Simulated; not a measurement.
**Zn3Ge: one candidate of a structure search**

Aim: relax a trial structure of Zn3Ge and see where it ends.

Computed with an electronic-structure code (DFT PBE, scalar-relativistic, plane waves, PAW, unless a step's input says otherwise).

## (1) The starting structure

The structure is tetragonal, space group P4/mmm (No. 123). Conventional cell: a = 3.903 Å, b = 3.903 Å, c = 4.688 Å, α = 90.00°, β = 90.00°, γ = 90.00°. Zn (site symmetry mmm) is surrounded by 2 Zn at 1.95 Å. Around Zn (site symmetry 4/mmm) lie 4 Zn at 1.95 Å. Ge (site symmetry 4/mmm) has 8 Zn at 3.05 Å as nearest neighbours.

Coordinates:

```
CELL_PARAMETERS angstrom
3.90349 0.00000 0.00000
0.00000 3.90349 0.00000
0.00000 0.00000 4.68771
ATOMIC_POSITIONS crystal
Zn 0.50000 0.00000 0.00000
Zn 0.00000 0.50000 0.00000
Zn 0.00000 0.00000 0.00000
Ge 0.50000 0.50000 0.50000
```

The cell is invented: random cell by space group and Wyckoff sites (P4/mmm, No. 123). The dimensions are guesses.

## (2) The guess as it stands, on a coarse mesh

Contents of input.yaml:

```yaml
crystal:
  lattice:
    - [3.9034909, 0.0, 0.0]
    - [0.0, 3.9034909, 0.0]
    - [0.0, 0.0, 4.68770986]
  atoms:
    - { symbol: Zn, position: [0.5, 0.0, 0.0] }
    - { symbol: Zn, position: [0.0, 0.5, 0.0] }
    - { symbol: Zn, position: [0.0, 0.0, 0.0] }
    - { symbol: Ge, position: [0.5, 0.5, 0.5] }
basis:
  ecutwfc: 420
kpoints:
  mp_grid: { grid: [4, 4, 4] }
hamiltonian:
  xc: pbe
scf:
  occupations: { method: gaussian, width: 0.1 }
  lower_state_search: "off"
output:
  forces: true
  stress: true
  eigenvalues: true
```

Run with:

```console
> dft run input.yaml --threads 1 --pin off --max-ram 2560MiB --backend cpu --events-out ev --progress --plain --runs-dir out
```

Output (excerpt; [...] marks lines left out):

```text
Warning: RAYON_NUM_THREADS=1 ignored (pool sized by the plan → 1); use --threads N
[...]
Pseudopotentials: kind: paw
Pseudopotential: Zn, paw, valence charge 12, recommended cutoff 420 eV (normal), Zn.paw
Pseudopotential: Ge, paw, valence charge 14, recommended cutoff 420 eV (normal), Ge.paw
Functional definition: PBE
[...]
Crystal: 4 atoms, lattice volume = 71.428 Å³
Basis set: ecut = 420 eV, 1399 PW (Γ), exchange–correlation on 54×54×64 points (8 copies of the dense FFT grid, shifted against one another)
Bands: 30, of which v1, the nominal top of the filled ones, is band 25 counted from 1 (24 counted from 0)
Symmetry: 16 space group operations
Space group: P4/mmm (ITA 123), of the structure as read, at distance tolerance 4.1e-5 Å
[...]
SCF converged after 8 iterations
Free energy (F): -14245.690030 eV
[...]
E sigma→0 (E₀):  -14245.684095 eV
Entropy (-TS):   -0.011870 eV (-2.968 meV/atom)
Fermi energy:    9.153902 eV
[...]
--- Forces (eV/Å), atoms counted from 1 ---
  atom   1  Zn    -0.00000000     0.00000000     0.00000000
  atom   2  Zn     0.00000000     0.00000000     0.00000000
  atom   3  Zn    -0.00000000     0.00000000     0.00000000
  atom   4  Ge     0.00000000     0.00000000     0.00000000
[...]
--- Stress (GPa, compression-positive) ---
       60.277304       0.000000       0.000000
        0.000000      60.277304       0.000000
        0.000000       0.000000      -6.341891
  P = ⅓ Tr σ = 38.0709 GPa (380.709 kbar)
--- Band table (eV; the first three rows and the last of 18) ---
[...]
```

Run time: 3.5 s. Hardware: 1 thread of Arm Neoverse V1, shared host; peak memory 0.33 GiB.

From the probe: pressure 38.1 GPa, largest force 0.00 eV/Å, gap on this mesh none (metal). A guess like this is first relaxed loosely on the coarse mesh.

## (3) A loose first relaxation

Changes to input.yaml since step 2:

```diff
@@ -23 +23,6 @@
   eigenvalues: true
+relax:
+  adjacent_minimum: "off"
+  f_tol: 0.04
+  max_steps: 70
+  cell: { stress_tol: 0.4 }
```

Run with:

```console
> dft run input.yaml --threads 1 --pin off --max-ram 2560MiB --backend cpu --events-out ev --progress --plain --runs-dir out
```

Output:

```text
Warning: RAYON_NUM_THREADS=1 ignored (pool sized by the plan → 1); use --threads N
Engine: dft, aarch64-unknown-linux-gnu
Pseudopotentials: kind: paw
Pseudopotential: Zn, paw, valence charge 12, recommended cutoff 420 eV (normal), Zn.paw
Pseudopotential: Ge, paw, valence charge 14, recommended cutoff 420 eV (normal), Ge.paw
Functional definition: PBE
  parameter kappa = 0.804
  parameter beta = 0.06672455060314922
  exchange = pbe_x(kappa = kappa, mu = beta*pi^2/3)
  correlation = pbe_c(beta = beta)
Crystal: 4 atoms, lattice volume = 71.428 Å³
Basis set: ecut = 420 eV, 1399 PW (Γ), exchange–correlation on 54×54×64 points (8 copies of the dense FFT grid, shifted against one another)
Bands: 30, of which v1, the nominal top of the filled ones, is band 25 counted from 1 (24 counted from 0)
Symmetry: 16 space group operations
Space group: P4/mmm (ITA 123), of the structure as read, at distance tolerance 4.1e-5 Å
k-points: 18 of 64
Non-local potential: Zn, projectors of the file, l = 0: 2, l = 1: 2, l = 2: 3, l = 3: 1
Non-local potential: Ge, projectors of the file, l = 0: 2, l = 1: 2, l = 2: 3, l = 3: 1
PAW form: soft (Blöchl's): semilocal exchange-correlation on the pseudo side does not see the compensation charge
PAW one-centre angular grid: Zn, 590 points (default); XC on 64 Gauss nodes
PAW one-centre angular grid: Ge, 590 points (default); XC on 64 Gauss nodes
Initial density: superposition of atomic densities (neutral atoms: chi_scale 0, normalization atom), corrected by the library's trained network
Initial wavefunctions: pseudopotential atomic-orbital guess
Functional: x = pbe(κ = 0.804, μ = 0.2195149727645171), c = pbe(β = 0.06672455060314922)
SCF iter   1: F=—  HF=-14245.691496 eV  |F-HF|=—  |Δ(HF+E_count)|=         —  Δρ=2.47e-3  dr2=5.28e-3  ethr=1.77e-3  ⟨swp⟩=5.6  Hψ=2412  notcnv=0
preconditioner: auto → LDOS  [insulator: Δε(μ)=0.182 eV  Ē_g=14.191 eV  σ=0.100 eV  W_gap=0.63  n_scr=18 (ndim 8)  ℏωp=31.1 eV  f_vac=0.030  D(μ)=2.28/eV (n_scr^D=18)  ε∞_Penn≈5.8  β→1.0]
SCF iter   2: F=—  HF=-14245.693089 eV  |F-HF|=—  |Δ(HF+E_count)|=   1.59e-3  Δρ=3.77e-3  dr2=5.27e-3  ethr=1.06e-5  ⟨swp⟩=2.2  Hψ=1174  notcnv=0  defer=3
SCF iter   3: F=—  HF=-14245.690443 eV  |F-HF|=—  |Δ(HF+E_count)|=   2.65e-3  Δρ=1.53e-3  dr2=9.60e-4  ethr=1.05e-5  ⟨swp⟩=2.1  Hψ=932  notcnv=0  defer=3
SCF iter   4: F=—  HF=-14245.690047 eV  |F-HF|=—  |Δ(HF+E_count)|=   3.96e-4  Δρ=3.03e-4  dr2=5.30e-5  ethr=1.92e-6  ⟨swp⟩=2.0  Hψ=854  notcnv=0  defer=3
SCF iter   5: F=—  HF=-14245.690034 eV  |F-HF|=—  |Δ(HF+E_count)|=   1.29e-5  Δρ=1.64e-4  dr2=1.06e-5  ethr=1.06e-7  ⟨swp⟩=2.0  Hψ=974  notcnv=0  defer=3
SCF iter   6: F=—  HF=-14245.690030 eV  |F-HF|=—  |Δ(HF+E_count)|=   3.77e-6  Δρ=5.09e-5  dr2=2.05e-6  ethr=2.12e-8  ⟨swp⟩=2.0  Hψ=950  notcnv=0  defer=3
SCF iter   7: F=—  HF=-14245.690030 eV  |F-HF|=—  |Δ(HF+E_count)|=   2.32e-7  Δρ=2.87e-5  dr2=7.33e-7  ethr=4.10e-9  ⟨swp⟩=2.0  Hψ=931  notcnv=0  defer=3
SCF iter   8: F=-14245.690030 eV  HF=-14245.690030 eV  |F-HF|=4.15e-8  |Δ(HF+E_count)|=   1.14e-7  Δρ=7.88e-6  dr2=5.34e-8  ethr=2.00e-10  ⟨swp⟩=5.5  Hψ=2625  notcnv=0
SCF 1 converged in 8 iterations: F = -14245.690030 eV  dr2 = 5.34e-8
relax step   1: F+E_penalty+E_count = -14245.69002972 eV  Δ(F+E_penalty+E_count) = +0.000e0 eV  max|allowed force component| = 2.095e-29 eV/Å  Δτ_max = 0.0000 Å  P = +38.071 GPa  Ω = 71.428 Å³  (8 SCF iters, dr2 threshold 1.00e-7 eV, accepted)
Crystal: 4 atoms, lattice volume = 77.877 Å³
Basis set: ecut = 420 eV, 1519 PW (Γ), exchange–correlation on 54×54×64 points (8 copies of the dense FFT grid, shifted against one another)
Initial density: handed on by an earlier stage of this run
Initial wavefunctions: those handed on with the density
iter 1 solved again at ethr=5.52e-5 eV; its pass at ethr=3.10e-3 eV (dr2=2.76e-2 eV) is discarded
SCF iter   1: F=—  HF=-14247.804043 eV  |F-HF|=—  |Δ(HF+E_count)|=         —  Δρ=7.14e-3  dr2=2.74e-2  ethr=5.52e-5  ⟨swp⟩=2.2  Hψ=3596  notcnv=0
preconditioner: auto → LDOS  [metal: Δε(μ)=0.069 eV  Ē_g=13.796 eV  σ=0.100 eV  W_gap=0.35  n_scr=18 (ndim 8)  ℏωp=29.8 eV  f_vac=0.036  D(μ)=2.79/eV (n_scr^D=18)  β→1.0]
SCF iter   2: F=—  HF=-14247.806382 eV  |F-HF|=—  |Δ(HF+E_count)|=   2.34e-3  Δρ=8.20e-3  dr2=3.19e-2  ethr=5.48e-5  ⟨swp⟩=2.0  Hψ=985  notcnv=0
SCF iter   3: F=—  HF=-14247.795381 eV  |F-HF|=—  |Δ(HF+E_count)|=   1.10e-2  Δρ=1.80e-3  dr2=1.84e-3  ethr=5.48e-5  ⟨swp⟩=2.0  Hψ=1103  notcnv=0  defer=9
SCF iter   4: F=—  HF=-14247.794729 eV  |F-HF|=—  |Δ(HF+E_count)|=   6.52e-4  Δρ=5.54e-4  dr2=5.06e-4  ethr=3.68e-6  ⟨swp⟩=2.0  Hψ=842  notcnv=0  defer=9
SCF iter   5: F=—  HF=-14247.794679 eV  |F-HF|=—  |Δ(HF+E_count)|=   5.04e-5  Δρ=3.75e-4  dr2=9.60e-5  ethr=1.01e-6  ⟨swp⟩=2.6  Hψ=954  notcnv=0  defer=9
SCF iter   6: F=—  HF=-14247.794637 eV  |F-HF|=—  |Δ(HF+E_count)|=   4.14e-5  Δρ=7.55e-5  dr2=5.82e-6  ethr=1.92e-7  ⟨swp⟩=2.0  Hψ=960  notcnv=0  defer=9
SCF iter   7: F=—  HF=-14247.794638 eV  |F-HF|=—  |Δ(HF+E_count)|=   9.03e-7  Δρ=3.29e-5  dr2=1.32e-6  ethr=1.16e-8  ⟨swp⟩=2.0  Hψ=954  notcnv=0  defer=9
SCF iter   8: F=-14247.794638 eV  HF=-14247.794638 eV  |F-HF|=4.23e-8  |Δ(HF+E_count)|=   2.33e-7  Δρ=9.31e-6  dr2=6.92e-8  ethr=8.00e-10  ⟨swp⟩=8.6  Hψ=2799  notcnv=0
SCF 2 converged in 8 iterations: F = -14247.794638 eV  dr2 = 6.92e-8
relax step   2: F+E_penalty+E_count = -14247.79463782 eV  Δ(F+E_penalty+E_count) = -2.105e0 eV  max|allowed force component| = 3.244e-29 eV/Å  Δτ_max = 0.0000 Å  P = +20.070 GPa  Ω = 77.877 Å³  energy of the carried Pulay correction = -5.094e-3 eV  (8 SCF iters, dr2 threshold 4.00e-7 eV, accepted)
Crystal: 4 atoms, lattice volume = 82.441 Å³
Basis set: ecut = 420 eV, 1615 PW (Γ), exchange–correlation on 54×54×64 points (8 copies of the dense FFT grid, shifted against one another)
iter 1 solved again at ethr=6.02e-5 eV; its pass at ethr=3.10e-3 eV (dr2=3.01e-2 eV) is discarded
SCF iter   1: F=—  HF=-14249.063536 eV  |F-HF|=—  |Δ(HF+E_count)|=         —  Δρ=6.73e-3  dr2=3.03e-2  ethr=6.02e-5  ⟨swp⟩=1.3  Hψ=3664  notcnv=0
preconditioner: auto → LDOS  [insulator: Δε(μ)=0.135 eV  Ē_g=13.484 eV  σ=0.100 eV  W_gap=0.65  n_scr=26 (ndim 8)  ℏωp=28.9 eV  f_vac=0.034  D(μ)=1.58/eV (n_scr^D=6)  ε∞_Penn≈5.6  β→1.0]
SCF iter   2: F=—  HF=-14249.062897 eV  |F-HF|=—  |Δ(HF+E_count)|=   6.39e-4  Δρ=6.71e-3  dr2=2.17e-2  ethr=6.02e-5  ⟨swp⟩=2.8  Hψ=1174  notcnv=0
SCF iter   3: F=—  HF=-14249.056192 eV  |F-HF|=—  |Δ(HF+E_count)|=   6.70e-3  Δρ=3.11e-3  dr2=4.22e-3  ethr=4.34e-5  ⟨swp⟩=3.1  Hψ=1366  notcnv=0  defer=13
SCF iter   4: F=—  HF=-14249.054162 eV  |F-HF|=—  |Δ(HF+E_count)|=   2.03e-3  Δρ=6.71e-4  dr2=2.06e-4  ethr=8.43e-6  ⟨swp⟩=2.0  Hψ=826  notcnv=0  defer=13
SCF iter   5: F=—  HF=-14249.054024 eV  |F-HF|=—  |Δ(HF+E_count)|=   1.38e-4  Δρ=2.47e-4  dr2=2.93e-5  ethr=4.12e-7  ⟨swp⟩=2.1  Hψ=892  notcnv=0  defer=13
SCF iter   6: F=—  HF=-14249.054010 eV  |F-HF|=—  |Δ(HF+E_count)|=   1.33e-5  Δρ=2.87e-5  dr2=7.67e-7  ethr=5.86e-8  ⟨swp⟩=2.8  Hψ=1056  notcnv=0  defer=13
SCF iter   7: F=-14249.054011 eV  HF=-14249.054011 eV  |F-HF|=2.29e-8  |Δ(HF+E_count)|=   1.46e-7  Δρ=8.16e-6  dr2=5.11e-8  ethr=8.00e-10  ⟨swp⟩=8.6  Hψ=2825  notcnv=0
SCF 3 converged in 7 iterations: F = -14249.054011 eV  dr2 = 5.11e-8
relax step   3: F+E_penalty+E_count = -14249.05401057 eV  Δ(F+E_penalty+E_count) = -1.259e0 eV  max|allowed force component| = 1.952e-29 eV/Å  Δτ_max = 0.0000 Å  P = +9.006 GPa  Ω = 82.441 Å³  energy of the carried Pulay correction = -8.649e-3 eV  (7 SCF iters, dr2 threshold 4.00e-7 eV, accepted)
[... from here on, the SCF cycles and remarks between the steps are left out ...]
relax step   4: F+E_penalty+E_count = -14249.65192332 eV  Δ(F+E_penalty+E_count) = -5.979e-1 eV  max|allowed force component| = 1.995e-28 eV/Å  Δτ_max = 0.0000 Å  P = +3.390 GPa  Ω = 83.763 Å³  energy of the carried Pulay correction = -9.941e-3 eV  (7 SCF iters, dr2 threshold 4.00e-7 eV, accepted)
relax step   5: F+E_penalty+E_count = -14249.95473962 eV  Δ(F+E_penalty+E_count) = -3.028e-1 eV  max|allowed force component| = 2.443e-28 eV/Å  Δτ_max = 0.0000 Å  P = +0.799 GPa  Ω = 82.806 Å³  energy of the carried Pulay correction = -9.639e-3 eV  (8 SCF iters, dr2 threshold 4.00e-7 eV, accepted)
relax step   6: F+E_penalty+E_count = -14250.22895905 eV  Δ(F+E_penalty+E_count) = -2.742e-1 eV  max|allowed force component| = 2.263e-28 eV/Å  Δτ_max = 0.0000 Å  P = -0.186 GPa  Ω = 80.241 Å³  energy of the carried Pulay correction = -8.175e-3 eV  (8 SCF iters, dr2 threshold 4.00e-7 eV, accepted)
relax step   7: F+E_penalty+E_count = -14250.52400280 eV  Δ(F+E_penalty+E_count) = -2.950e-1 eV  max|allowed force component| = 1.351e-29 eV/Å  Δτ_max = 0.0000 Å  P = -0.693 GPa  Ω = 77.073 Å³  energy of the carried Pulay correction = -6.191e-3 eV  (6 SCF iters, dr2 threshold 4.00e-7 eV, accepted)
relax step   8: F+E_penalty+E_count = -14250.71084774 eV  Δ(F+E_penalty+E_count) = -1.868e-1 eV  max|allowed force component| = 1.361e-29 eV/Å  Δτ_max = 0.0000 Å  P = -0.284 GPa  Ω = 73.402 Å³  energy of the carried Pulay correction = -3.706e-3 eV  (8 SCF iters, dr2 threshold 4.00e-7 eV, accepted)
relax step   9: F+E_penalty+E_count = -14250.72764747 eV  Δ(F+E_penalty+E_count) = -1.680e-2 eV  max|allowed force component| = 7.889e-30 eV/Å  Δτ_max = 0.0000 Å  P = +0.162 GPa  Ω = 72.279 Å³  energy of the carried Pulay correction = -2.908e-3 eV  (6 SCF iters, dr2 threshold 4.00e-7 eV, accepted)
relax step  10: F+E_penalty+E_count = -14250.72927865 eV  Δ(F+E_penalty+E_count) = -1.631e-3 eV  max|allowed force component| = 2.367e-30 eV/Å  Δτ_max = 0.0000 Å  P = +0.185 GPa  Ω = 71.957 Å³  energy of the carried Pulay correction = -2.686e-3 eV  (5 SCF iters, dr2 threshold 4.00e-7 eV, accepted)
relax step  11: F+E_penalty+E_count = -14250.91493909 eV  Δ(F+E_penalty+E_count) = -1.857e-1 eV  max|allowed force component| = 4.733e-30 eV/Å  Δτ_max = 0.0000 Å  P = +3.766 GPa  Ω = 71.957 Å³  stress off target by 5.53e0 GPa  SCF on the basis re-selected at this cell (its energy is not comparable with the rows above)  (10 SCF iters)
relax step  12: F+E_penalty+E_count = -14250.97843194 eV  Δ(F+E_penalty+E_count) = -6.349e-2 eV  max|allowed force component| = 1.430e-29 eV/Å  Δτ_max = 0.0000 Å  P = -0.272 GPa  Ω = 76.370 Å³  energy of the carried Pulay correction = -2.580e-3 eV  (8 SCF iters, dr2 threshold 4.00e-7 eV, accepted)
relax step  13: F+E_penalty+E_count = -14250.97989499 eV  Δ(F+E_penalty+E_count) = -1.463e-3 eV  max|allowed force component| = 1.164e-29 eV/Å  Δτ_max = 0.0000 Å  P = +0.003 GPa  Ω = 75.849 Å³  energy of the carried Pulay correction = -2.241e-3 eV  (4 SCF iters, dr2 threshold 4.00e-7 eV, accepted)
Basis set: ecut = 420 eV, 1495 PW (Γ), exchange–correlation on 72×72×48 points (8 copies of the dense FFT grid, shifted against one another)
iter 1 solved again at ethr=1.12e-7 eV; its pass at ethr=3.10e-3 eV (dr2=5.60e-5 eV) is discarded
SCF iter   1: F=—  HF=-14250.976147 eV  |F-HF|=—  |Δ(HF+E_count)|=         —  Δρ=1.05e-3  dr2=2.03e-5  ethr=1.12e-7  ⟨swp⟩=2.6  Hψ=3598  notcnv=0
preconditioner: auto → Kerker (q_TF=auto, 2.545 Å⁻¹)  [metal: Δε(μ)=0.120 eV  Ē_g=13.290 eV  σ=0.100 eV  W_gap=0.46  n_scr=18 (ndim 8)  ℏωp=30.1 eV  f_vac=0.000  D(μ)=0.96/eV (n_scr^D=4)]
SCF iter   2: F=—  HF=-14250.980390 eV  |F-HF|=—  |Δ(HF+E_count)|=   4.24e-3  Δρ=5.45e-4  dr2=1.02e-5  ethr=4.06e-8  ⟨swp⟩=2.0  Hψ=899  notcnv=0
SCF iter   3: F=—  HF=-14250.981736 eV  |F-HF|=—  |Δ(HF+E_count)|=   1.35e-3  Δρ=1.18e-4  dr2=7.01e-7  ethr=2.04e-8  ⟨swp⟩=2.0  Hψ=887  notcnv=0
SCF iter   4: F=—  HF=-14250.981795 eV  |F-HF|=—  |Δ(HF+E_count)|=   5.89e-5  Δρ=1.37e-5  dr2=7.23e-8  ethr=1.40e-9  ⟨swp⟩=2.0  Hψ=898  notcnv=0
SCF iter   5: F=—  HF=-14250.981795 eV  |F-HF|=—  |Δ(HF+E_count)|=   4.75e-7  Δρ=4.75e-6  dr2=1.17e-8  ethr=1.45e-10  ⟨swp⟩=2.0  Hψ=849  notcnv=0
SCF iter   6: F=—  HF=-14250.981795 eV  |F-HF|=—  |Δ(HF+E_count)|=   1.13e-8  Δρ=2.76e-6  dr2=4.18e-9  ethr=5.12e-12  ⟨swp⟩=4.5  Hψ=2090  notcnv=0
SCF iter   7: F=-14250.981795 eV  HF=-14250.981795 eV  |F-HF|=2.88e-9  |Δ(HF+E_count)|=   1.99e-8  Δρ=1.69e-6  dr2=1.93e-9  ethr=5.12e-12  ⟨swp⟩=4.5  Hψ=2005  notcnv=0
SCF 14 converged in 7 iterations: F = -14250.981795 eV  dr2 = 1.93e-9
relax step  14: F+E_penalty+E_count = -14250.98179540 eV  Δ(F+E_penalty+E_count) = -1.900e-3 eV  max|allowed force component| = 1.459e-29 eV/Å  Δτ_max = 0.0000 Å  P = -0.020 GPa  Ω = 75.849 Å³  stress off target by 8.02e-2 GPa  SCF on the basis re-selected at this cell (its energy is not comparable with the rows above)  (7 SCF iters)
basis re-selected at this cell: Δ(F+E_penalty+E_count) = -1.900e-3 eV, ΔP = -0.023 GPa vs the last step (what re-selecting the basis moved, of the pressure what is left beyond the Pulay correction that the steps carried, after the strain that the cell walked since its last selection, with what the two solves' SCF thresholds leave and, on support functions, any second-order correction that the steps lacked; it is no measure of the basis error at this ecutwfc). The dense FFT grid was sized anew with the basis: this SCF ran on 36×36×24 points, the steps before it on 32×32×24, so part of this shift can come from that change (see relax.cell in the input reference). This SCF's stress stands 8.02e-2 GPa from its target on what of the cell is left free (relax.cell.stress_tol is 4.00e-1 GPa) and its largest allowed force component is 1.46e-29 eV/Å (relax.f_tol is 4.00e-2 eV/Å): within both
SCF converged after 7 iterations
Free energy (F): -14250.981795 eV
Harris-Foulkes:  -14250.981795 eV  (|F-HF|=2.88e-9)
Internal energy: -14250.976997 eV  (E = F + TS)
E sigma→0 (E₀):  -14250.979396 eV
Entropy (-TS):   -0.004799 eV (-1.200 meV/atom)
Fermi energy:    8.770942 eV
--- Per-component energies (eV) ---
  E_band       = -71.362985
  E_kinetic    = 500.345148
  E_local      = -7339.837900  (includes V_loc(G=0)·N_el)
  E_nonlocal   = 2246.816969
  E_hartree    = 3110.500630
  E_xc         = -486.661765
  E_vxc        = -219.285534  (∫ρ·V_xc dr)
  E_paw        = -7489.988280  (= ΣΔE_a)
  E_vpaw       = -1480.402740  (= ΣTr[D̂ρ^β])
  E_aug_tail   = -0.000836  (compensation charges beyond the density's cutoff)
  E_ewald      = -4792.150962
  E_smearing   = -0.004799  (= −TS)
  E_closure    = -0.000000  (closes the sum)
  Σ components = -14250.981795   (vs F -14250.981795, Δ=0.00e0)
--- Forces (eV/Å), atoms counted from 1 ---
  atom   1  Zn     0.00000000     0.00000000     0.00000000
  atom   2  Zn     0.00000000    -0.00000000     0.00000000
  atom   3  Zn     0.00000000    -0.00000000     0.00000000
  atom   4  Ge     0.00000000     0.00000000     0.00000000
  max |Σ_I F_I| component: 4.26e-29 eV/Å
--- Stress (GPa, compression-positive) ---
       -0.069613       0.000000       0.000000
        0.000000      -0.069613       0.000000
        0.000000       0.000000       0.080157
  P = ⅓ Tr σ = -0.0197 GPa (-0.197 kbar)
--- Band table (eV; the first three rows and the last of 18) ---
  k-point 0: bands = ["-15.8249", "-15.8166", "-15.8038", "-15.7888", "-15.7888", "-1.7796", "0.3595", "0.4659", "0.6911", "1.1013", "1.1013", "1.2577", "1.4782", "1.5487", "1.6370", "1.6370", "1.6698", "1.8606", "1.8606", "1.8891", "2.0479", "4.6855", "5.6191", "5.6191", "6.8398", "10.6993", "10.6993", "11.7310", "12.8402", "15.4771"]
  k-point 1: bands = ["-15.8238", "-15.8158", "-15.7962", "-15.7962", "-15.7825", "-0.9625", "0.3723", "0.5079", "0.7164", "0.9707", "0.9707", "1.4560", "1.5263", "1.5263", "1.6350", "1.6736", "1.7127", "1.8362", "1.8362", "1.8922", "2.0997", "4.7127", "6.6520", "6.6520", "7.5649", "7.9378", "11.1543", "11.1543", "12.5278", "13.7981"]
  k-point 2: bands = ["-15.8227", "-15.8150", "-15.8035", "-15.8035", "-15.7613", "0.3179", "0.3845", "0.7418", "0.8521", "0.8521", "1.1750", "1.2462", "1.4325", "1.4325", "1.6775", "1.7548", "1.8132", "1.8132", "1.8953", "1.9034", "2.1849", "3.0892", "8.3186", "8.7004", "8.8902", "8.8902", "9.7663", "9.7663", "9.7697", "10.3706"]
  k-point 17: bands = ["-15.8221", "-15.8153", "-15.8042", "-15.8042", "-15.7609", "0.5028", "1.0737", "1.1812", "1.1937", "1.1937", "1.2703", "1.2703", "1.2787", "1.3059", "1.4587", "1.4587", "1.5104", "1.5525", "1.7354", "1.7354", "3.1315", "5.1569", "5.4607", "6.1340", "6.1340", "6.7833", "6.7833", "9.0249", "16.1745", "16.1745"]
--- Relaxed structure (12 steps of the walk, 12 accepted, 2 SCFs on fresh bases) ---
  F+E_penalty+E_count = -14250.98179540 eV   max|allowed force component| = 1.459e-29 eV/Å   (the final SCF, on the basis selected at the relaxed cell)
  cell:  # Å, volume = 75.8486 Å³
    - [4.83563144588749, 1.709995363259896e-33, 0.0]
    - [1.709995363259896e-33, 4.83563144588749, 0.0]
    - [0.0, 0.0, 3.2437043440277478]
  atoms:
    - { symbol: Zn, position: [0.5, 1.633680471295814e-35, 0.0] }
    - { symbol: Zn, position: [2.8773856042823015e-35, 0.5, 0.0] }
    - { symbol: Zn, position: [-2.369514246708035e-34, -1.3701836210868096e-36, 0.0] }
    - { symbol: Ge, position: [0.5, 0.5, 0.5] }
```

Wall time 52 s (1 thread of Arm Neoverse V1, shared host); peak memory 0.36 GiB.

Relaxation path:

```csv
step,energy from step 1 (eV/cell),largest force component (eV/Å),pressure (GPa),volume (Å³)
1,0.0000,0.0000,38.07,71.43
2,-2.1046,0.0000,20.07,77.88
3,-3.3640,0.0000,9.01,82.44
4,-3.9619,0.0000,3.39,83.76
5,-4.2647,0.0000,0.80,82.81
6,-4.5389,0.0000,-0.19,80.24
7,-4.8340,0.0000,-0.69,77.07
8,-5.0208,0.0000,-0.28,73.40
9,-5.0376,0.0000,0.16,72.28
10,-5.0392,0.0000,0.19,71.96
11,-5.2249,0.0000,3.77,71.96
12,-5.2884,0.0000,-0.27,76.37
13,-5.2899,0.0000,0.00,75.85
14,-5.2918,0.0000,-0.02,75.85
```

Step 1 is the start. Steps 11, 14 each repeat the geometry before them on a plane-wave basis chosen anew, so the energy can jump there without any move.

|  | before | after | change |
| --- | --- | --- | --- |
| a (Å) | 3.903 | 4.836 | +23.9 % |
| b (Å) | 3.903 | 4.836 | +23.9 % |
| c (Å) | 4.688 | 3.244 | -30.8 % |
| volume (Å³/atom) | 17.86 | 18.96 | +6.2 % |
| shortest distance (Å) | 1.952 | 2.418 | +23.9 % |
| space group (0.01 Å) | P4/mmm | P4/mmm | same |

The run keeps the 16 symmetry operations of the start, so it could not have lowered the symmetry.

[end of part 1 of 3]
